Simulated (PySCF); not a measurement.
# AsH3 (arsine): SVWN5/STO-3G

Aim: the energy change on altering one bond length of AsH3 (arsine) at SVWN5/STO-3G, from 2 runs. The job is set up through a Python script.

The results are computed with PySCF 2.14.0.

10 further runs of the same task are left out: 1 that didn't finish, 9 set aside as unsound or not needed.

## Step 1: The molecule

AsH3 has 4 atoms, charge 0, and is taken as a singlet. As SMILES, `[AsH3]`. The coordinates come from a PBE0-D4/def2-TZVP relaxation.

Bond lengths: As1–H2 1.522 Å, As1–H3 1.522 Å, As1–H4 1.522 Å. Angles: H2–As1–H3 92.0°, H2–As1–H4 92.0°, H3–As1–H4 92.0°.

## Step 2: A single-point energy at SVWN5/STO-3G

mol.xyz

```xyz
4
AsH3
As    -0.215800     0.487600    -0.346000
H      0.349900     0.630300     1.059400
H     -1.068000    -0.705500     0.061100
H      0.933900    -0.412500    -0.774500
```

calc.py

```python
# [AsH3]
from pyscf import gto, dft

mol = gto.Mole()
mol.atom = 'mol.xyz'
mol.charge = 0
mol.max_memory = 1860
mol.verbose = 3
mol.basis = 'sto-3g'
mol.build()

myscf = dft.RKS(mol, xc='svwn')
myscf.grids.level = 5
myscf.conv_tol = 1e-10
myscf.kernel()
if not myscf.converged:
    myscf = myscf.newton().run(myscf.mo_coeff, myscf.mo_occ)

e_tot = myscf.e_tot
print(f'total energy: {e_tot:.8f} hartree')
```

The run is started by

```bash
$ OMP_NUM_THREADS=1 python calc.py
```

The log of the run:

```text
converged SCF energy = -2208.82916891391
total energy: -2208.82916891 hartree
```

Run time: 1.2 s. Hardware: 1 thread of Arm Neoverse V2, shared host; peak memory 0.14 GiB.

## Step 3: The distorted shape

input.py

```python
from pyscf import gto, dft

mol = gto.M(
    atom='''
As    -0.790676     0.937670    -0.131740
H     -0.224976     1.080370     1.273660
H     -1.642876    -0.255430     0.275360
H      0.933900    -0.412500    -0.774500
''',
    spin=0,
    max_memory=1860,
    verbose=3,
    basis='sto-3g',
)

mf = dft.RKS(mol)
mf.xc = 'svwn'
mf.grids.level = 5
mf.conv_tol = 1e-10
mf.kernel()
if not mf.converged:
    mf = mf.newton().run(mf.mo_coeff, mf.mo_occ)

e_tot = mf.e_tot
print('E = %.10f Eh' % e_tot)
```

The run is started by

```bash
$ OMP_NUM_THREADS=1 python input.py
```

The log of the run:

```text
converged SCF energy = -2208.71903682324
E = -2208.7190368232 Eh
```

Wall time 1.4 s (1 thread of Arm Neoverse V2, shared host); peak memory 0.14 GiB.

## Step 4: Summary of results

At SVWN5/STO-3G:

```
                                                          quantity           value
                                         first shape: total energy  -2208.82917 Eh
                                        first shape: dipole moment          1.30 D
                                          first shape: HOMO energy        -3.69 eV
                                          first shape: LUMO energy         5.30 eV
                                        first shape: HOMO–LUMO gap         8.99 eV
                                     distorted shape: total energy  -2208.71904 Eh
                                    distorted shape: dipole moment          1.10 D
                                      distorted shape: HOMO energy        -3.69 eV
                                      distorted shape: LUMO energy         0.37 eV
                                    distorted shape: HOMO–LUMO gap         4.06 eV
energy change with the As1–H4 bond stretched from 1.522 to 2.283 Å        2.997 eV
```

What this shows: With the As1–H4 bond stretched from 1.522 to 2.283 Å the energy rises by 3.00 eV (69 kcal/mol). The first shape isn't relaxed at this level, so the change isn't measured from a minimum. The minimal basis adds a large error of its own.
